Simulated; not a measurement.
**Sr2Cd: one candidate structure**

Where does Sr2Cd go from the start given, Li2Pt type (P6/mmm, No. 191)?

Program: an electronic-structure code. Level of theory: DFT PBE, scalar-relativistic, plane waves, PAW. These are calculated values, not measurements.

### 1 The structure to begin with

It takes space group P6/mmm (No. 191, hexagonal). The conventional cell has a = 5.468 Å, b = 5.468 Å, c = 3.476 Å, α = 90.00°, β = 90.00°, γ = 120.00°. Around Sr (site symmetry -6m2) lie 5 Sr at 3.16 to 3.48 Å and 6 Cd at 3.60 Å. Cd (site symmetry 6/mmm) is surrounded by 2 Cd at 3.48 Å and 12 Sr at 3.60 Å.

Structure file:

```
Sr Cd
1.0
     5.46835    0.00000    0.00000
    -2.73417    4.73573    0.00000
     0.00000    0.00000    3.47618
Sr Cd
2 1
Direct
  0.33333 0.66667 0.50000
  0.66667 0.33333 0.50000
  0.00000 0.00000 0.00000
```

### 2 A first look at the start

Contents of input.yaml:

```yaml
crystal:
  lattice:
    - [5.4683465214, 0.0, 0.0]
    - [-2.7341732607, 4.7357270043, 0.0]
    - [0.0, 0.0, 3.4761762103]
  atoms:
    - { symbol: Sr, position: [0.3333333333, 0.6666666667, 0.5] }
    - { symbol: Sr, position: [0.6666666667, 0.3333333333, 0.5] }
    - { symbol: Cd, position: [0.0, 0.0, 0.0] }
basis:
  ecutwfc: 420
kpoints:
  mp_grid: { grid: [6, 6, 6] }
hamiltonian:
  xc: pbe
scf:
  occupations: { method: gaussian, width: 0.1 }
  lower_state_search: "off"
output:
  forces: true
  stress: true
  eigenvalues: true
```

On the command line:

```console
> dft run input.yaml --threads 1 --pin off --max-ram 2560MiB --backend cpu --events-out ev --progress --plain --runs-dir out
```

The program printed:

```text
[... 31 lines left out ...]
SCF 1 converged in 6 iterations: F = -15342.358777 eV  dr2 = 3.80e-8
SCF converged after 6 iterations
Free energy (F): -15342.358777 eV
Harris-Foulkes:  -15342.358777 eV  (|F-HF|=1.78e-8)
Internal energy: -15342.337130 eV  (E = F + TS)
E sigma→0 (E₀):  -15342.347953 eV
Entropy (-TS):   -0.021647 eV (-7.216 meV/atom)
Fermi energy:    10.117528 eV
--- Per-component energies (eV) ---
  E_band       = -633.335784
  E_kinetic    = 998.315125
  E_local      = -5085.983941  (includes V_loc(G=0)·N_el)
  E_nonlocal   = 435.195499
  E_hartree    = 2092.201265
  E_xc         = -524.878524
  E_vxc        = -547.875725  (∫ρ·V_xc dr)
  E_paw        = -9470.190973  (= ΣΔE_a)
  E_vpaw       = -617.389931  (= ΣTr[D̂ρ^β])
  E_aug_tail   = 0.000011  (compensation charges beyond the density's cutoff)
  E_ewald      = -3786.995592
  E_smearing   = -0.021647  (= −TS)
  E_closure    = 0.000000  (closes the sum)
  Σ components = -15342.358777   (vs F -15342.358777, Δ=0.00e0)
--- Forces (eV/Å), atoms counted from 1 ---
  atom   1  Sr     0.00000000    -0.00000000     0.00000000
  atom   2  Sr    -0.00000000     0.00000000     0.00000000
  atom   3  Cd    -0.00000000     0.00000000     0.00000000
  max |Σ_I F_I| component: 2.31e-18 eV/Å
--- Stress (GPa, compression-positive) ---
        6.311923       0.000000       0.000000
        0.000000       6.311923       0.000000
        0.000000       0.000000       2.603096
  P = ⅓ Tr σ = 5.0756 GPa (50.756 kbar)
--- Band table (eV; the first three rows and the last of 28) ---
  k-point 0: bands = ["-92.2546", "-53.3131", "-53.2766", "-53.2766", "-25.9752", "-25.7140", "-8.4804", "-8.4804", "-7.5901", "-7.5424", "-7.5424", "-7.3468", "1.6841", "1.9357", "1.9357", "1.9961", "1.9961", "4.6478", "9.8597", "9.8597", "10.4599", "11.8339", "12.5353", "12.5353"]
  k-point 1: bands = ["-92.2546", "-53.3141", "-53.2765", "-53.2765", "-25.9594", "-25.6998", "-8.4547", "-8.4547", "-7.7857", "-7.5252", "-7.5252", "-7.5087", "1.7938", "1.9328", "1.9328", "1.9417", "1.9417", "5.0774", "10.1401", "10.1401", "10.9393", "11.9435", "11.9435", "12.7368"]
  k-point 2: bands = ["-92.2545", "-53.3162", "-53.2764", "-53.2764", "-25.9276", "-25.6711", "-8.4027", "-8.4027", "-8.1531", "-7.8175", "-7.4905", "-7.4905", "1.8373", "1.8373", "1.9258", "1.9258", "2.0094", "6.2819", "10.2918", "10.8606", "10.8606", "10.8973", "10.8973", "13.6228"]
  k-point 27: bands = ["-92.2545", "-53.3172", "-53.2763", "-53.2763", "-25.7859", "-25.7859", "-8.5090", "-8.1469", "-8.1469", "-7.9331", "-7.9331", "-7.3175", "1.7898", "1.7898", "1.9589", "1.9589", "2.1054", "7.4526", "9.1560", "9.7509", "9.7509", "12.0195", "12.0195", "12.8862"]
```

Wall time 3 s (1 thread of Arm Neoverse V1, shared host); peak memory 0.35 GiB.

Read-out: pressure 5.1 GPa, largest force 0.00 eV/Å, gap on this mesh none (metal). Stress or forces are large, so a loose relaxation on a coarse mesh comes first.

### 3 Coarse relaxation

Changes to input.yaml since step 2:

```diff
@@ -22 +22,6 @@
   eigenvalues: true
+relax:
+  adjacent_minimum: "off"
+  f_tol: 0.04
+  max_steps: 70
+  cell: { stress_tol: 0.4 }
```

On the command line:

```console
> dft run input.yaml --threads 1 --pin off --max-ram 2560MiB --backend cpu --events-out ev --progress --plain --runs-dir out
```

The program printed:

```text
Warning: RAYON_NUM_THREADS=1 ignored (pool sized by the plan → 1); use --threads N
Engine: dft, aarch64-unknown-linux-gnu
Pseudopotentials: kind: paw
Pseudopotential: Sr, paw, valence charge 10, recommended cutoff 420 eV (normal), Sr.paw
Pseudopotential: Cd, paw, valence charge 20, recommended cutoff 420 eV (normal), Cd.paw
Functional definition: PBE
  parameter kappa = 0.804
  parameter beta = 0.06672455060314922
  exchange = pbe_x(kappa = kappa, mu = beta*pi^2/3)
  correlation = pbe_c(beta = beta)
Crystal: 3 atoms, lattice volume = 90.021 Å³
Basis set: ecut = 420 eV, 1733 PW (Γ), exchange–correlation on 80×80×48 points (8 copies of the dense FFT grid, shifted against one another)
Bands: 24, of which v1, the nominal top of the filled ones, is band 20 counted from 1 (19 counted from 0)
Symmetry: 24 space group operations
Space group: P6/mmm (ITA 191), of the structure as read, at distance tolerance 4.5e-5 Å
k-points: 28 of 216
Non-local potential: Sr, projectors of the file, l = 0: 3, l = 1: 2, l = 2: 2
Non-local potential: Cd, projectors of the file, l = 0: 3, l = 1: 2, l = 2: 2, l = 3: 1
PAW form: soft (Blöchl's): semilocal exchange-correlation on the pseudo side does not see the compensation charge
PAW one-centre angular grid: Sr, 110 points (default); XC on 64 Gauss nodes
PAW one-centre angular grid: Cd, 590 points (default); XC on 64 Gauss nodes
Initial density: superposition of atomic densities (neutral atoms: chi_scale 0, normalization atom), corrected by the library's trained network
Initial wavefunctions: pseudopotential atomic-orbital guess
Functional: x = pbe(κ = 0.804, μ = 0.2195149727645171), c = pbe(β = 0.06672455060314922)
SCF iter   1: F=—  HF=-15342.358038 eV  |F-HF|=—  |Δ(HF+E_count)|=         —  Δρ=2.45e-3  dr2=1.18e-2  ethr=1.77e-3  ⟨swp⟩=7.8  Hψ=3435  notcnv=0
preconditioner: auto → Kerker (q_TF=auto, 2.383 Å⁻¹)  [metal: Δε(μ)=0.036 eV  Ē_g=12.639 eV  σ=0.100 eV  W_gap=0.20  n_scr=26 (ndim 8)  ℏωp=20.7 eV  f_vac=0.000  D(μ)=4.16/eV (n_scr^D=32)]
SCF iter   2: F=—  HF=-15342.359874 eV  |F-HF|=—  |Δ(HF+E_count)|=   1.84e-3  Δρ=1.51e-3  dr2=5.67e-3  ethr=2.96e-5  ⟨swp⟩=2.6  Hψ=1298  notcnv=0
SCF iter   3: F=—  HF=-15342.358817 eV  |F-HF|=—  |Δ(HF+E_count)|=   1.06e-3  Δρ=3.86e-4  dr2=1.55e-4  ethr=1.42e-5  ⟨swp⟩=2.0  Hψ=757  notcnv=0
SCF iter   4: F=—  HF=-15342.358791 eV  |F-HF|=—  |Δ(HF+E_count)|=   2.67e-5  Δρ=1.43e-4  dr2=1.42e-5  ethr=3.89e-7  ⟨swp⟩=2.0  Hψ=1196  notcnv=0
SCF iter   5: F=—  HF=-15342.358777 eV  |F-HF|=—  |Δ(HF+E_count)|=   1.42e-5  Δρ=4.71e-5  dr2=1.76e-6  ethr=3.54e-8  ⟨swp⟩=2.0  Hψ=1125  notcnv=0
SCF iter   6: F=-15342.358777 eV  HF=-15342.358777 eV  |F-HF|=1.78e-8  |Δ(HF+E_count)|=   4.25e-7  Δρ=8.48e-6  dr2=3.80e-8  ethr=2.50e-10  ⟨swp⟩=5.4  Hψ=3630  notcnv=0
SCF 1 converged in 6 iterations: F = -15342.358777 eV  dr2 = 3.80e-8
relax step   1: F+E_penalty+E_count = -15342.35877699 eV  Δ(F+E_penalty+E_count) = +0.000e0 eV  max|allowed force component| = 1.002e-17 eV/Å  Δτ_max = 0.0000 Å  P = +5.076 GPa  Ω = 90.021 Å³  (6 SCF iters, dr2 threshold 1.00e-7 eV, accepted)
Crystal: 3 atoms, lattice volume = 100.433 Å³
Basis set: ecut = 420 eV, 1955 PW (Γ), exchange–correlation on 80×80×48 points (8 copies of the dense FFT grid, shifted against one another)
Initial density: handed on by an earlier stage of this run
Initial wavefunctions: those handed on with the density
iter 1 solved again at ethr=3.97e-4 eV; its pass at ethr=3.10e-3 eV (dr2=1.59e-1 eV) is discarded
SCF iter   1: F=—  HF=-15342.663382 eV  |F-HF|=—  |Δ(HF+E_count)|=         —  Δρ=7.85e-3  dr2=1.59e-1  ethr=3.97e-4  ⟨swp⟩=1.0  Hψ=4243  notcnv=0
preconditioner: auto → Kerker (q_TF=auto, 2.340 Å⁻¹)  [metal: Δε(μ)=0.008 eV  Ē_g=12.776 eV  σ=0.100 eV  W_gap=0.05  n_scr=26 (ndim 8)  ℏωp=19.6 eV  f_vac=0.000  D(μ)=3.50/eV (n_scr^D=26)]
SCF iter   2: F=—  HF=-15342.629902 eV  |F-HF|=—  |Δ(HF+E_count)|=   3.35e-2  Δρ=3.71e-3  dr2=4.99e-2  ethr=3.97e-4  ⟨swp⟩=2.0  Hψ=834  notcnv=0
SCF iter   3: F=—  HF=-15342.615641 eV  |F-HF|=—  |Δ(HF+E_count)|=   1.43e-2  Δρ=1.14e-3  dr2=5.56e-3  ethr=1.25e-4  ⟨swp⟩=1.9  Hψ=799  notcnv=0
SCF iter   4: F=—  HF=-15342.613946 eV  |F-HF|=—  |Δ(HF+E_count)|=   1.69e-3  Δρ=3.13e-4  dr2=1.50e-4  ethr=1.39e-5  ⟨swp⟩=2.1  Hψ=929  notcnv=0
SCF iter   5: F=—  HF=-15342.613910 eV  |F-HF|=—  |Δ(HF+E_count)|=   3.63e-5  Δρ=1.10e-4  dr2=1.54e-5  ethr=3.75e-7  ⟨swp⟩=2.1  Hψ=961  notcnv=0
SCF iter   6: F=—  HF=-15342.613910 eV  |F-HF|=—  |Δ(HF+E_count)|=   5.38e-8  Δρ=3.13e-5  dr2=8.49e-7  ethr=3.84e-8  ⟨swp⟩=2.1  Hψ=1216  notcnv=0
SCF iter   7: F=-15342.613910 eV  HF=-15342.613910 eV  |F-HF|=3.02e-9  |Δ(HF+E_count)|=   9.67e-8  Δρ=3.77e-6  dr2=2.22e-8  ethr=7.50e-10  ⟨swp⟩=7.6  Hψ=3241  notcnv=0
SCF 2 converged in 7 iterations: F = -15342.613910 eV  dr2 = 2.22e-8
relax step   2: F+E_penalty+E_count = -15342.61390979 eV  Δ(F+E_penalty+E_count) = -2.551e-1 eV  max|allowed force component| = 4.163e-17 eV/Å  Δτ_max = 0.0000 Å  P = +1.921 GPa  Ω = 100.433 Å³  energy of the carried Pulay correction = -1.182e-3 eV  (7 SCF iters, dr2 threshold 3.00e-7 eV, accepted)
Crystal: 3 atoms, lattice volume = 107.988 Å³
Basis set: ecut = 420 eV, 2099 PW (Γ), exchange–correlation on 80×80×48 points (8 copies of the dense FFT grid, shifted against one another)
iter 1 solved again at ethr=1.52e-4 eV; its pass at ethr=3.10e-3 eV (dr2=6.06e-2 eV) is discarded
SCF iter   1: F=—  HF=-15342.697881 eV  |F-HF|=—  |Δ(HF+E_count)|=         —  Δρ=4.68e-3  dr2=6.13e-2  ethr=1.52e-4  ⟨swp⟩=1.5  Hψ=4042  notcnv=0
preconditioner: auto → Kerker (q_TF=auto, 2.312 Å⁻¹)  [metal: Δε(μ)=0.009 eV  Ē_g=12.605 eV  σ=0.100 eV  W_gap=0.05  n_scr=26 (ndim 8)  ℏωp=18.9 eV  f_vac=0.000  D(μ)=3.79/eV (n_scr^D=32)]
SCF iter   2: F=—  HF=-15342.685905 eV  |F-HF|=—  |Δ(HF+E_count)|=   1.20e-2  Δρ=2.23e-3  dr2=1.88e-2  ethr=1.52e-4  ⟨swp⟩=2.0  Hψ=850  notcnv=0
SCF iter   3: F=—  HF=-15342.681002 eV  |F-HF|=—  |Δ(HF+E_count)|=   4.90e-3  Δρ=7.21e-4  dr2=2.08e-3  ethr=4.71e-5  ⟨swp⟩=1.9  Hψ=822  notcnv=0
SCF iter   4: F=—  HF=-15342.680511 eV  |F-HF|=—  |Δ(HF+E_count)|=   4.91e-4  Δρ=2.48e-4  dr2=8.47e-5  ethr=5.19e-6  ⟨swp⟩=2.0  Hψ=934  notcnv=0
SCF iter   5: F=—  HF=-15342.680502 eV  |F-HF|=—  |Δ(HF+E_count)|=   9.11e-6  Δρ=9.65e-5  dr2=9.35e-6  ethr=2.12e-7  ⟨swp⟩=2.1  Hψ=1230  notcnv=0
SCF iter   6: F=—  HF=-15342.680502 eV  |F-HF|=—  |Δ(HF+E_count)|=   7.80e-7  Δρ=2.14e-5  dr2=5.41e-7  ethr=2.34e-8  ⟨swp⟩=2.0  Hψ=1200  notcnv=0
SCF iter   7: F=-15342.680501 eV  HF=-15342.680501 eV  |F-HF|=5.64e-9  |Δ(HF+E_count)|=   6.82e-8  Δρ=3.15e-6  dr2=1.71e-8  ethr=7.50e-10  ⟨swp⟩=6.9  Hψ=3003  notcnv=0
SCF 3 converged in 7 iterations: F = -15342.680501 eV  dr2 = 1.71e-8
relax step   3: F+E_penalty+E_count = -15342.68050147 eV  Δ(F+E_penalty+E_count) = -6.659e-2 eV  max|allowed force component| = 1.496e-16 eV/Å  Δτ_max = 0.0000 Å  P = +0.508 GPa  Ω = 107.988 Å³  energy of the carried Pulay correction = -1.965e-3 eV  (7 SCF iters, dr2 threshold 3.00e-7 eV, accepted)
Crystal: 3 atoms, lattice volume = 110.652 Å³
Basis set: ecut = 420 eV, 2129 PW (Γ), exchange–correlation on 80×80×48 points (8 copies of the dense FFT grid, shifted against one another)
iter 1 solved again at ethr=1.61e-5 eV; its pass at ethr=3.10e-3 eV (dr2=6.45e-3 eV) is discarded
SCF iter   1: F=—  HF=-15342.687881 eV  |F-HF|=—  |Δ(HF+E_count)|=         —  Δρ=1.39e-3  dr2=6.77e-3  ethr=1.61e-5  ⟨swp⟩=1.0  Hψ=3654  notcnv=0
preconditioner: auto → Kerker (q_TF=auto, 2.303 Å⁻¹)  [metal: Δε(μ)=0.024 eV  Ē_g=12.500 eV  σ=0.100 eV  W_gap=0.14  n_scr=26 (ndim 8)  ℏωp=18.7 eV  f_vac=0.000  D(μ)=3.66/eV (n_scr^D=32)]
SCF iter   2: F=—  HF=-15342.686626 eV  |F-HF|=—  |Δ(HF+E_count)|=   1.25e-3  Δρ=7.10e-4  dr2=2.35e-3  ethr=1.61e-5  ⟨swp⟩=2.1  Hψ=796  notcnv=0
SCF iter   3: F=—  HF=-15342.686014 eV  |F-HF|=—  |Δ(HF+E_count)|=   6.12e-4  Δρ=2.00e-4  dr2=1.67e-4  ethr=5.86e-6  ⟨swp⟩=2.0  Hψ=759  notcnv=0
SCF iter   4: F=—  HF=-15342.685973 eV  |F-HF|=—  |Δ(HF+E_count)|=   4.13e-5  Δρ=8.31e-5  dr2=9.06e-6  ethr=4.17e-7  ⟨swp⟩=2.0  Hψ=902  notcnv=0
SCF iter   5: F=—  HF=-15342.685972 eV  |F-HF|=—  |Δ(HF+E_count)|=   5.37e-7  Δρ=4.00e-5  dr2=1.79e-6  ethr=2.27e-8  ⟨swp⟩=2.1  Hψ=1202  notcnv=0
SCF iter   6: F=-15342.685972 eV  HF=-15342.685972 eV  |F-HF|=8.94e-9  |Δ(HF+E_count)|=   3.48e-7  Δρ=6.60e-6  dr2=7.96e-8  ethr=7.50e-10  ⟨swp⟩=4.3  Hψ=3217  notcnv=0
SCF 4 converged in 6 iterations: F = -15342.685972 eV  dr2 = 7.96e-8
relax step   4: F+E_penalty+E_count = -15342.68597204 eV  Δ(F+E_penalty+E_count) = -5.471e-3 eV  max|allowed force component| = 9.406e-17 eV/Å  Δτ_max = 0.0000 Å  P = +0.106 GPa  Ω = 110.652 Å³  energy of the carried Pulay correction = -2.225e-3 eV  (6 SCF iters, dr2 threshold 3.00e-7 eV, accepted)
Basis set: ecut = 420 eV, 2129 PW (Γ), exchange–correlation on 90×90×48 points (8 copies of the dense FFT grid, shifted against one another)
Initial wavefunctions: pseudopotential atomic-orbital guess (no wavefunctions were taken with the density)
iter 1 solved again at ethr=1.02e-7 eV; its pass at ethr=3.10e-3 eV (dr2=4.10e-5 eV) is discarded
SCF iter   1: F=—  HF=-15342.688647 eV  |F-HF|=—  |Δ(HF+E_count)|=         —  Δρ=1.71e-4  dr2=4.08e-6  ethr=1.02e-7  ⟨swp⟩=4.7  Hψ=5910  notcnv=0
preconditioner: auto → Kerker (q_TF=auto, 2.303 Å⁻¹)  [metal: Δε(μ)=0.026 eV  Ē_g=12.455 eV  σ=0.100 eV  W_gap=0.15  n_scr=26 (ndim 8)  ℏωp=18.7 eV  f_vac=0.000  D(μ)=3.59/eV (n_scr^D=26)]
SCF iter   2: F=—  HF=-15342.688658 eV  |F-HF|=—  |Δ(HF+E_count)|=   1.08e-5  Δρ=9.08e-5  dr2=1.10e-6  ethr=1.02e-8  ⟨swp⟩=2.1  Hψ=1127  notcnv=0
SCF iter   3: F=—  HF=-15342.688661 eV  |F-HF|=—  |Δ(HF+E_count)|=   3.05e-6  Δρ=5.47e-6  dr2=1.57e-8  ethr=2.75e-9  ⟨swp⟩=3.0  Hψ=1254  notcnv=0
SCF iter   4: F=—  HF=-15342.688661 eV  |F-HF|=—  |Δ(HF+E_count)|=   4.13e-9  Δρ=1.65e-6  dr2=3.48e-9  ethr=4.80e-12  ⟨swp⟩=6.5  Hψ=3002  notcnv=0
SCF iter   5: F=-15342.688661 eV  HF=-15342.688661 eV  |F-HF|=8.73e-11  |Δ(HF+E_count)|=  5.88e-10  Δρ=5.17e-7  dr2=5.73e-10  ethr=4.80e-12  ⟨swp⟩=4.0  Hψ=2364  notcnv=0
SCF 5 converged in 5 iterations: F = -15342.688661 eV  dr2 = 5.73e-10
relax step   5: F+E_penalty+E_count = -15342.68866096 eV  Δ(F+E_penalty+E_count) = -2.689e-3 eV  max|allowed force component| = 1.018e-16 eV/Å  Δτ_max = 0.0000 Å  P = +0.139 GPa  Ω = 110.652 Å³  stress off target by 2.43e-1 GPa  SCF on the basis re-selected at this cell (its energy is not comparable with the rows above)  (5 SCF iters)
basis re-selected at this cell: Δ(F+E_penalty+E_count) = -2.689e-3 eV, ΔP = +0.034 GPa vs the last step (what re-selecting the basis moved, of the pressure what is left beyond the Pulay correction that the steps carried, after the strain that the cell walked since its last selection, with what the two solves' SCF thresholds leave and, on support functions, any second-order correction that the steps lacked; it is no measure of the basis error at this ecutwfc). The dense FFT grid was sized anew with the basis: this SCF ran on 45×45×24 points, the steps before it on 40×40×24, so part of this shift can come from that change (see relax.cell in the input reference). This SCF's stress stands 2.43e-1 GPa from its target on what of the cell is left free (relax.cell.stress_tol is 4.00e-1 GPa) and its largest allowed force component is 1.02e-16 eV/Å (relax.f_tol is 4.00e-2 eV/Å): within both
SCF converged after 5 iterations
Free energy (F): -15342.688661 eV
Harris-Foulkes:  -15342.688661 eV  (|F-HF|=8.73e-11)
Internal energy: -15342.670699 eV  (E = F + TS)
E sigma→0 (E₀):  -15342.679680 eV
Entropy (-TS):   -0.017962 eV (-5.987 meV/atom)
Fermi energy:    7.902682 eV
--- Per-component energies (eV) ---
  E_band       = -725.153815
  E_kinetic    = 991.576480
  E_local      = -5512.643458  (includes V_loc(G=0)·N_el)
  E_nonlocal   = 436.395040
  E_hartree    = 2260.975717
  E_xc         = -521.354977
  E_vxc        = -543.032003  (∫ρ·V_xc dr)
  E_paw        = -9471.269049  (= ΣΔE_a)
  E_vpaw       = -619.400696  (= ΣTr[D̂ρ^β])
  E_aug_tail   = 0.000011  (compensation charges beyond the density's cutoff)
  E_ewald      = -3526.350463
  E_smearing   = -0.017962  (= −TS)
  E_closure    = 0.000000  (closes the sum)
  Σ components = -15342.688661   (vs F -15342.688661, Δ=0.00e0)
--- Forces (eV/Å), atoms counted from 1 ---
  atom   1  Sr    -0.00000000     0.00000000     0.00000000
  atom   2  Sr    -0.00000000    -0.00000000     0.00000000
  atom   3  Cd     0.00000000     0.00000000     0.00000000
  max |Σ_I F_I| component: 1.85e-17 eV/Å
--- Stress (GPa, compression-positive) ---
        0.087549      -0.000000       0.000000
       -0.000000       0.087549       0.000000
        0.000000       0.000000       0.243028
  P = ⅓ Tr σ = 0.1394 GPa (1.394 kbar)
--- Band table (eV; the first three rows and the last of 28) ---
  k-point 0: bands = ["-94.4151", "-55.4852", "-55.4435", "-55.4435", "-28.4452", "-28.3465", "-10.7019", "-10.7019", "-10.2292", "-10.2292", "-10.1565", "-10.0522", "-0.4331", "-0.2194", "-0.2194", "-0.1714", "-0.1714", "2.8860", "7.6020", "7.6020", "7.9944", "8.9714", "9.4776", "9.4776"]
  k-point 1: bands = ["-94.4151", "-55.4859", "-55.4434", "-55.4434", "-28.4338", "-28.3357", "-10.6831", "-10.6831", "-10.3042", "-10.2155", "-10.2155", "-10.1839", "-0.3456", "-0.2169", "-0.2169", "-0.2143", "-0.2143", "3.2726", "7.8733", "7.8733", "8.5685", "9.2234", "9.2234", "9.7871"]
  k-point 2: bands = ["-94.4150", "-55.4872", "-55.4433", "-55.4433", "-28.4108", "-28.3141", "-10.6451", "-10.6451", "-10.5854", "-10.4368", "-10.1880", "-10.1880", "-0.2975", "-0.2975", "-0.2121", "-0.2121", "-0.1731", "4.3771", "8.1901", "8.5755", "8.5755", "8.5815", "8.5815", "10.3821"]
  k-point 27: bands = ["-94.4150", "-55.4879", "-55.4433", "-55.4433", "-28.3515", "-28.3515", "-10.6860", "-10.6392", "-10.6392", "-10.4037", "-10.4037", "-10.1093", "-0.3380", "-0.3380", "-0.1968", "-0.1968", "-0.0901", "5.6726", "7.3631", "7.6472", "7.6472", "9.2747", "9.2747", "9.9602"]
--- Relaxed structure (4 steps of the walk, 4 accepted, 1 SCFs on fresh bases) ---
  F+E_penalty+E_count = -15342.68866096 eV   max|allowed force component| = 1.018e-16 eV/Å   (the final SCF, on the basis selected at the relaxed cell)
  cell:  # Å, volume = 110.6517 Å³
    - [5.9846285597310125, 0.0, 0.0]
    - [-2.9923142798655062, 5.182840364940933, 0.0]
    - [0.0, 0.0, 3.567408715289237]
  atoms:
    - { symbol: Sr, position: [0.33333333333333337, 0.6666666666666667, 0.5] }
    - { symbol: Sr, position: [0.6666666666666667, 0.33333333333333337, 0.5] }
    - { symbol: Cd, position: [-2.0474528129689432e-35, -1.355603157764382e-35, 0.0] }
```

Wall time 18 s (1 thread of Arm Neoverse V1, shared host); peak memory 0.39 GiB.

The steps of the relaxation:

```
step  E - E(step 1) (eV/cell)  largest force component (eV/Å)  pressure (GPa)  volume (Å³)
   1                   0.0000                          0.0000            5.08        90.02
   2                  -0.2551                          0.0000            1.92       100.43
   3                  -0.3217                          0.0000            0.51       107.99
   4                  -0.3272                          0.0000            0.11       110.65
   5                  -0.3299                          0.0000            0.14       110.65
```

Step 1 is the start. Step 5 repeats the geometry before it on a plane-wave basis chosen anew for that cell, so its energy need not be comparable with the rows above.

|  | before | after | change |
| --- | --- | --- | --- |
| a (Å) | 5.468 | 5.985 | +9.4 % |
| b (Å) | 5.468 | 5.985 | +9.4 % |
| c (Å) | 3.476 | 3.567 | +2.6 % |
| volume (Å³/atom) | 30.01 | 36.88 | +22.9 % |
| shortest distance (Å) | 3.157 | 3.455 | +9.4 % |
| space group (0.01 Å) | P6/mmm | P6/mmm | same |

Forces and stress were held to the start's 24 operations: a distortion of lower symmetry was not tested.

(Part 1 of 2 ends here.)
